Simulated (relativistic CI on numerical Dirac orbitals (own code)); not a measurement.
# Th⁷¹⁺: one ion under different settings

Aim: see what numerical and physical settings do to the SCF, the total energy and the lowest levels of Th⁷¹⁺.

The numbers are computed with relativistic CI on numerical Dirac orbitals (own code) version 3 (Dirac-Coulomb-Breit CI, KLI orbitals optimised for each configuration, model QED (radiative potential, 1s self-energy scaled to tabulated hydrogen-like ionisation energies), numerical settings as typed), except any that are marked as measured or tabulated.

### Step 1. What is computed

```
ion            : Th⁷¹⁺ (Th LXXII)
nuclear charge : 90
electrons      : 19
isotope        : A = 232
```

### Step 2. Usual settings

The run's settings:

```ini
atom Th  Z=90  charge=71  electrons=19
nucleus A=232  rms_radius_fm=5.7848
hamiltonian dirac-coulomb  breit=on  qed=on  c_scale=1
orbitals kli  potential=per-configuration
slater_scale 1
correlation none
mixing on
grid step=0.0125 r_max=2
scf mixing=0.4 start=green max_iterations=150 tolerance=2e-08 node_fill=0.05
configurations
  [Ar] 3d
  [Ne] 3s2 3p5 3d2
  [Ne] 3s2 3p4 3d3
  [Ne] 3s 3p6 3d2
  [Ne] 3p6 3d3
end
```

Run with:

```sh
python run_levels.py task.json out
```

One command runs all members of the session, one after another, from task.json.

The program writes no log. Results of the run, from its result record (rounded, main fields):

```text
status: converged
levels [i, E_cm, J2, conf, term, w_term, w_jj]:
  - [0, 0, 3, "3s2 3p6 3d", "2D", 0.9939, 0.9939]
  - [1, 1554704.5, 5, "3s2 3p6 3d", "2D", 0.9942, 0.9942]
  - [2, 2715665.6, 3, "3s2 3p5 3d2", "4D*", 0.3481, 0.9964]
  - [3, 2758149.1, 1, "3s2 3p5 3d2", "4D*", 0.7731, 0.9747]
  - [4, 2789502.9, 5, "3s2 3p5 3d2", "4F*", 0.3193, 0.9907]
  - [5, 2803959.1, 7, "3s2 3p5 3d2", "2G*", 0.3565, 0.9985]
  - [6, 3065591, 3, "3s2 3p5 3d2", "2P*", 0.3549, 0.9901]
  - [7, 4201975.9, 5, "3s2 3p5 3d2", "4D*", 0.4877, 0.9977]
  - [8, 4240293.1, 9, "3s2 3p5 3d2", "4G*", 0.6942, 0.9993]
  - [9, 4281824, 7, "3s2 3p5 3d2", "4F*", 0.4874, 0.9919]
  - [10, 4328199.9, 3, "3s2 3p5 3d2", "4D*", 0.4863, 0.9873]
  - [11, 4343919.8, 5, "3s2 3p5 3d2", "4P*", 0.4065, 0.9945]
  - [12, 4351778.4, 11, "3s2 3p5 3d2", "2H*", 0.7453, 0.9957]
  - [13, 4370625, 7, "3s2 3p5 3d2", "2G*", 0.4173, 0.9976]
  - "... 16 more rows left out ..."
total_energy [Ha]: -20560.12931
n_levels_all: 343
overlap: 3.51326e-12
scf_iterations: [9, 8, 8, 9, 9]
orbital_energies [Ha]: {"1s": -4249.15, "2s": -962.04, "2p1/2": -937.601, "2p3/2": -809.733, "3s": -376.873, "3p1/2": -367.261, "3p3/2": -333.813, "3d3/2": -320.976, "3d5/2": -313.626}
configurations [conf, odd, states, E_av_Ha, breit_Ha, qed_Ha]:
  - ["3s2 3p6 3d", 0, 10, -20609.31513, 29.7, 24.06]
  - ["3s2 3p5 3d2", 1, 270, -20580.86238, 29.38, 23.99]
  - ["3s2 3p4 3d3", 0, 1800, -20552.01021, 29.08, 23.93]
  - ["3s 3p6 3d2", 0, 90, -20547.47927, 29.47, 23.67]
  - ["3p6 3d3", 0, 120, -20485.11265, 29.26, 23.28]
scf_steps of the first configuration [iteration, E_Ha, residual, outer_eigenvalue_Ha]:
  - [1, -20534.14903, 6.23, -406.4]
  - [2, -20583.4557, 3.68, -366.3]
  - [3, -20609.29877, 0.0832, -313.6]
  - [4, -20609.31404, 0.0168, -313.9]
  - [5, -20609.3151, 0.00031, -313.6]
  - [6, -20609.31512, 5.86e-05, -313.6]
  - [7, -20609.31513, 2e-06, -313.6]
  - [8, -20609.31513, 2.65e-08, -313.6]
  - [9, -20609.31513, 5.01e-09, -313.6]
```

Wall time 0.17 s (1 thread, shared host).

### Step 3. End of the grid 3.0, grid step 0.02

The settings differ from step 2 so:

```diff
@@ -7,3 +7,3 @@
 mixing on
-grid step=0.0125 r_max=2
+grid step=0.02 r_max=3
 scf mixing=0.4 start=green max_iterations=150 tolerance=2e-08 node_fill=0.05
```

Results of the run:

```text
status: converged
levels [i, E_cm, J2, conf, term, w_term]:
  - [0, 0, 3, "3s2 3p6 3d", "2D", 0.9939]
  - [1, 1554704.7, 5, "3s2 3p6 3d", "2D", 0.9942]
  - [2, 2715665.4, 3, "3s2 3p5 3d2", "4D*", 0.3481]
  - [3, 2758148.8, 1, "3s2 3p5 3d2", "4D*", 0.7731]
  - [4, 2789502.7, 5, "3s2 3p5 3d2", "4F*", 0.3193]
  - [5, 2803958.9, 7, "3s2 3p5 3d2", "2G*", 0.3565]
  - [6, 3065590.8, 3, "3s2 3p5 3d2", "2P*", 0.3549]
  - [7, 4201975.8, 5, "3s2 3p5 3d2", "4D*", 0.4877]
  - "... 22 more rows left out ..."
total_energy [Ha]: -20560.129154
n_levels_all: 343
overlap: 7.34302e-11
scf_iterations: [9, 8, 8, 9, 9]
orbital_energies [Ha]: {"1s": -4249.15, "2s": -962.04, "2p1/2": -937.601, "2p3/2": -809.733, "3s": -376.873, "3p1/2": -367.261, "3p3/2": -333.813, "3d3/2": -320.976, "3d5/2": -313.626}
configurations [conf, odd, states, E_av_Ha, breit_Ha, qed_Ha]:
  - ["3s2 3p6 3d", 0, 10, -20609.31491, 29.7, 24.06]
  - ["3s2 3p5 3d2", 1, 270, -20580.86216, 29.38, 23.99]
  - ["3s2 3p4 3d3", 0, 1800, -20552.01, 29.08, 23.93]
  - ["3s 3p6 3d2", 0, 90, -20547.47906, 29.47, 23.67]
  - ["3p6 3d3", 0, 120, -20485.11243, 29.26, 23.28]
scf_steps of the first configuration [iteration, E_Ha, residual, outer_eigenvalue_Ha]:
  - [1, -20534.14881, 6.23, -406.4]
  - [2, -20583.45549, 3.68, -366.3]
  - [3, -20609.29853, 0.0832, -313.6]
  - [4, -20609.31391, 0.0168, -313.9]
  - [5, -20609.31488, 0.000394, -313.6]
  - [6, -20609.31491, 5.36e-05, -313.6]
  - [7, -20609.31491, 2.11e-06, -313.6]
  - [8, -20609.31491, 2.41e-08, -313.6]
  - [9, -20609.31491, 4.99e-09, -313.6]
```

It took 0.13 s on 1 thread, shared host.

### Step 4. Speed-of-light factor 1.25, tolerance 1e-10, Slater scale 0.6

The run's settings:

```ini
atom Th  Z=90  charge=71  electrons=19
nucleus A=232  rms_radius_fm=5.7848
hamiltonian dirac-coulomb  breit=on  qed=on  c_scale=1.25
orbitals kli  potential=per-configuration
slater_scale 0.6
correlation none
mixing on
grid step=0.0125 r_max=2
scf mixing=0.4 start=green max_iterations=150 tolerance=1e-10 node_fill=0.05
configurations
  [Ar] 3d
  [Ne] 3s2 3p5 3d2
  [Ne] 3s2 3p4 3d3
  [Ne] 3s 3p6 3d2
  [Ne] 3p6 3d3
end
```

Results of the run:

```text
status: converged
levels [i, E_cm, J2, conf, term, w_term]:
  - [0, 0, 3, "3s2 3p6 3d", "2D", 0.9967]
  - [1, 983293.37, 5, "3s2 3p6 3d", "2D", 0.9968]
  - [2, 2677172.2, 3, "3s2 3p5 3d2", "4D*", 0.346]
  - [3, 2703427.6, 1, "3s2 3p5 3d2", "4D*", 0.7698]
  - [4, 2721351.5, 5, "3s2 3p5 3d2", "4F*", 0.3178]
  - [5, 2729494.9, 7, "3s2 3p5 3d2", "2G*", 0.3564]
  - [6, 2885902.5, 3, "3s2 3p5 3d2", "2P*", 0.3565]
  - [7, 3612696.7, 5, "3s2 3p5 3d2", "4D*", 0.4883]
  - "... 22 more rows left out ..."
total_energy [Ha]: -19712.247938
n_levels_all: 343
overlap: 3.45787e-12
scf_iterations: [10, 10, 10, 10, 10]
orbital_energies [Ha]: {"1s": -4034.68, "2s": -900.084, "2p1/2": -878.417, "2p3/2": -806.159, "3s": -358.371, "3p1/2": -349.685, "3p3/2": -330.813, "3d3/2": -318.359, "3d5/2": -313.715}
configurations [conf, odd, states, E_av_Ha, breit_Ha, qed_Ha]:
  - ["3s2 3p6 3d", 0, 10, -19744.58808, 17.87, 17.3]
  - ["3s2 3p5 3d2", 1, 270, -19722.9742, 17.68, 17.25]
  - ["3s2 3p4 3d3", 0, 1800, -19700.95729, 17.5, 17.19]
  - ["3s 3p6 3d2", 0, 90, -19700.32582, 17.75, 17.06]
  - ["3p6 3d3", 0, 120, -19655.51398, 17.64, 16.81]
scf_steps of the first configuration [iteration, E_Ha, residual, outer_eigenvalue_Ha]:
  - [1, -19677.54556, 5.86, -404.5]
  - [2, -19721.44136, 3.47, -365.3]
  - [3, -19744.57336, 0.0729, -313.7]
  - [4, -19744.58748, 0.0152, -314]
  - [5, -19744.58806, 0.000361, -313.7]
  - [6, -19744.58808, 6.08e-05, -313.7]
  - [7, -19744.58808, 1.43e-06, -313.7]
  - [8, -19744.58808, 3.02e-08, -313.7]
  - [9, -19744.58808, 3.3e-09, -313.7]
  - [10, -19744.58808, 2.75e-11, -313.7]
```

Wall time 0.16 s (1 thread, shared host).

With a scaled speed of light this is not the real ion; the QED potentials keep the true α and change only through the orbitals.

### Step 5. Slater scale 1.2

The run's settings:

```ini
atom Th  Z=90  charge=71  electrons=19
nucleus A=232  rms_radius_fm=5.7848
hamiltonian dirac-coulomb  breit=on  qed=on  c_scale=1
orbitals kli  potential=per-configuration
slater_scale 1.2
correlation none
mixing on
grid step=0.0125 r_max=2
scf mixing=0.4 start=green max_iterations=150 tolerance=2e-08 node_fill=0.05
configurations
  [Ar] 3d
  [Ne] 3s2 3p5 3d2
  [Ne] 3s2 3p4 3d3
  [Ne] 3s 3p6 3d2
  [Ne] 3p6 3d3
end
```

Results of the run:

```text
status: converged
levels [i, E_cm, J2, conf, term, w_term]:
  - [0, 0, 3, "3s2 3p6 3d", "2D", 0.9916]
  - [1, 1555431.6, 5, "3s2 3p6 3d", "2D", 0.9921]
  - [2, 2695545.1, 3, "3s2 3p5 3d2", "4D*", 0.3574]
  - [3, 2739688.5, 1, "3s2 3p5 3d2", "4D*", 0.7859]
  - [4, 2784293.4, 5, "3s2 3p5 3d2", "4F*", 0.3242]
  - [5, 2805578.6, 7, "3s2 3p5 3d2", "2G*", 0.3555]
  - [6, 3110929.8, 3, "3s2 3p5 3d2", "2P*", 0.3454]
  - [7, 4177096.7, 5, "3s2 3p5 3d2", "4D*", 0.4899]
  - "... 22 more rows left out ..."
total_energy [Ha]: -20560.260002
n_levels_all: 343
overlap: 3.51326e-12
scf_iterations: [9, 8, 8, 9, 9]
orbital_energies [Ha]: {"1s": -4249.15, "2s": -962.04, "2p1/2": -937.601, "2p3/2": -809.733, "3s": -376.873, "3p1/2": -367.261, "3p3/2": -333.813, "3d3/2": -320.976, "3d5/2": -313.626}
configurations [conf, odd, states, E_av_Ha, breit_Ha, qed_Ha]:
  - ["3s2 3p6 3d", 0, 10, -20609.31513, 29.7, 24.06]
  - ["3s2 3p5 3d2", 1, 270, -20580.86238, 29.38, 23.99]
  - ["3s2 3p4 3d3", 0, 1800, -20552.01021, 29.08, 23.93]
  - ["3s 3p6 3d2", 0, 90, -20547.47927, 29.47, 23.67]
  - ["3p6 3d3", 0, 120, -20485.11265, 29.26, 23.28]
scf_steps of the first configuration [iteration, E_Ha, residual, outer_eigenvalue_Ha]:
  - [1, -20534.14903, 6.23, -406.4]
  - [2, -20583.4557, 3.68, -366.3]
  - [3, -20609.29877, 0.0832, -313.6]
  - [4, -20609.31404, 0.0168, -313.9]
  - [5, -20609.3151, 0.00031, -313.6]
  - [6, -20609.31512, 5.86e-05, -313.6]
  - [7, -20609.31513, 2e-06, -313.6]
  - [8, -20609.31513, 2.65e-08, -313.6]
  - [9, -20609.31513, 5.01e-09, -313.6]
```

Run time: 0.16 s. Hardware: 1 thread, shared host.

### Step 6. Speed-of-light factor 2

The settings differ from step 5 so:

```diff
@@ -2,5 +2,5 @@
 nucleus A=232  rms_radius_fm=5.7848
-hamiltonian dirac-coulomb  breit=on  qed=on  c_scale=1
+hamiltonian dirac-coulomb  breit=on  qed=on  c_scale=2
 orbitals kli  potential=per-configuration
-slater_scale 1.2
+slater_scale 1
 correlation none
```

Results of the run:

```text
status: converged
levels [i, E_cm, J2, conf, term, w_term]:
  - [0, 0, 3, "3s2 3p6 3d", "2D", 0.9878]
  - [1, 380164.53, 5, "3s2 3p6 3d", "2D", 0.9881]
  - [2, 2539714.1, 1, "3s2 3p5 3d2", "4D*", 0.885]
  - [3, 2547314.8, 3, "3s2 3p5 3d2", "4D*", 0.4967]
  - [4, 2617363.7, 5, "3s2 3p5 3d2", "4F*", 0.3738]
  - [5, 2655266.1, 7, "3s2 3p5 3d2", "4G*", 0.3578]
  - [6, 2846527.9, 3, "3s2 3p5 3d2", "4P*", 0.3274]
  - [7, 2879752, 5, "3s2 3p5 3d2", "4D*", 0.5068]
  - "... 22 more rows left out ..."
total_energy [Ha]: -18958.492572
n_levels_all: 343
overlap: 4.09462e-12
scf_iterations: [9, 9, 8, 9, 9]
orbital_energies [Ha]: {"1s": -3845.19, "2s": -846.225, "2p1/2": -827.033, "2p3/2": -801.907, "3s": -341.935, "3p1/2": -334.09, "3p3/2": -327.545, "3d3/2": -315.493, "3d5/2": -313.706}
configurations [conf, odd, states, E_av_Ha, breit_Ha, qed_Ha]:
  - ["3s2 3p6 3d", 0, 10, -18976.00188, 6.603, 12.38]
  - ["3s2 3p5 3d2", 1, 270, -18960.59851, 6.534, 12.34]
  - ["3s2 3p4 3d3", 0, 1800, -18944.78655, 6.469, 12.29]
  - ["3s 3p6 3d2", 0, 90, -18947.0897, 6.564, 12.23]
  - ["3p6 3d3", 0, 120, -18917.59644, 6.531, 12.08]
scf_steps of the first configuration [iteration, E_Ha, residual, outer_eigenvalue_Ha]:
  - [1, -18915.97553, 5.54, -402.4]
  - [2, -18955.20536, 3.28, -364.2]
  - [3, -18975.98887, 0.0643, -313.6]
  - [4, -18976.00065, 0.0195, -314]
  - [5, -18976.00187, 0.000153, -313.7]
  - [6, -18976.00187, 7.5e-05, -313.7]
  - [7, -18976.00188, 1.2e-06, -313.7]
  - [8, -18976.00188, 5.56e-08, -313.7]
  - [9, -18976.00188, 2.65e-09, -313.7]
```

It took 0.16 s on 1 thread, shared host.

With a scaled speed of light this is not the real ion; the QED potentials keep the true α and change only through the orbitals.

### Step 7. Potential mixing 1.3

The run's settings:

```ini
atom Th  Z=90  charge=71  electrons=19
nucleus A=232  rms_radius_fm=5.7848
hamiltonian dirac-coulomb  breit=on  qed=on  c_scale=1
orbitals kli  potential=per-configuration
slater_scale 1
correlation none
mixing on
grid step=0.0125 r_max=2
scf mixing=1.3 start=green max_iterations=81 tolerance=2e-08 node_fill=0.05
configurations
  [Ar] 3d
  [Ne] 3s2 3p5 3d2
  [Ne] 3s2 3p4 3d3
  [Ne] 3s 3p6 3d2
  [Ne] 3p6 3d3
end
```

Results of the run:

```text
status: converged
levels [i, E_cm, J2, conf, term, w_term]:
  - [0, 0, 3, "3s2 3p6 3d", "2D", 0.9939]
  - [1, 1554704.5, 5, "3s2 3p6 3d", "2D", 0.9942]
  - [2, 2715665.6, 3, "3s2 3p5 3d2", "4D*", 0.3481]
  - [3, 2758149.1, 1, "3s2 3p5 3d2", "4D*", 0.7731]
  - [4, 2789502.9, 5, "3s2 3p5 3d2", "4F*", 0.3193]
  - [5, 2803959.1, 7, "3s2 3p5 3d2", "2G*", 0.3565]
  - [6, 3065591, 3, "3s2 3p5 3d2", "2P*", 0.3549]
  - [7, 4201975.9, 5, "3s2 3p5 3d2", "4D*", 0.4877]
  - "... 22 more rows left out ..."
total_energy [Ha]: -20560.12931
n_levels_all: 343
overlap: 3.51315e-12
scf_iterations: [8, 8, 8, 8, 8]
orbital_energies [Ha]: {"1s": -4249.15, "2s": -962.04, "2p1/2": -937.601, "2p3/2": -809.733, "3s": -376.873, "3p1/2": -367.261, "3p3/2": -333.813, "3d3/2": -320.976, "3d5/2": -313.626}
configurations [conf, odd, states, E_av_Ha, breit_Ha, qed_Ha]:
  - ["3s2 3p6 3d", 0, 10, -20609.31513, 29.7, 24.06]
  - ["3s2 3p5 3d2", 1, 270, -20580.86238, 29.38, 23.99]
  - ["3s2 3p4 3d3", 0, 1800, -20552.01021, 29.08, 23.93]
  - ["3s 3p6 3d2", 0, 90, -20547.47927, 29.47, 23.67]
  - ["3p6 3d3", 0, 120, -20485.11265, 29.26, 23.28]
scf_steps of the first configuration [iteration, E_Ha, residual, outer_eigenvalue_Ha]:
  - [1, -20534.14903, 6.23, -406.4]
  - [2, -20596.30202, 2.58, -284.4]
  - [3, -20609.29774, 0.0605, -313.8]
  - [4, -20609.31482, 0.00396, -313.7]
  - [5, -20609.31512, 0.000108, -313.6]
  - [6, -20609.31513, 3.09e-06, -313.6]
  - [7, -20609.31513, 1.76e-07, -313.6]
  - [8, -20609.31513, 9.1e-10, -313.6]
```

Wall time 0.16 s (1 thread, shared host).

The value lies outside the usual range, yet the result is unchanged in this case.

### Step 8. Comparison

| setting | total energy less usual (Ha) | largest shift of a level among the lowest eight of both runs, same label and place (cm⁻¹) | SCF iterations | time | lowest level | kind of change |
| --- | --- | --- | --- | --- | --- | --- |
| usual | 0 | 0 | 43 | 0.17 s | 3d 2D3/2 | - |
| end of the grid 3.0, grid step 0.02 | 0.000157 | 0.236 | 43 | 0.13 s | 3d 2D3/2 | numerical |
| speed-of-light factor 1.25, tolerance 1e-10, Slater scale 0.6 | 848 | 589000 | 50 | 0.16 s | 3d 2D3/2 | unphysical constant |
| Slater scale 1.2 | -0.131 | 45300 | 43 | 0.16 s | 3d 2D3/2 | model term |
| speed-of-light factor 2 | 1.6e+03 | 1.32e+06 | 44 | 0.16 s | 3d 2D3/2 | unphysical constant |
| potential mixing 1.3 | 0 | 0 | 40 | 0.16 s | 3d 2D3/2 | extreme, harmless here |

### Step 9. What came out

```
                    quantity           value
lowest level, usual settings        3d 2D3/2
                total energy  -20560.1293 Ha
            first excitation       192.76 eV
```

**Reading.** Among the runs whose levels can be followed, they move most under «speed-of-light factor 2» (unphysical constant), by up to 1.32e+06 cm⁻¹. No visible change in the result comes from «potential mixing 1.3». Only the listed configurations are in the model.
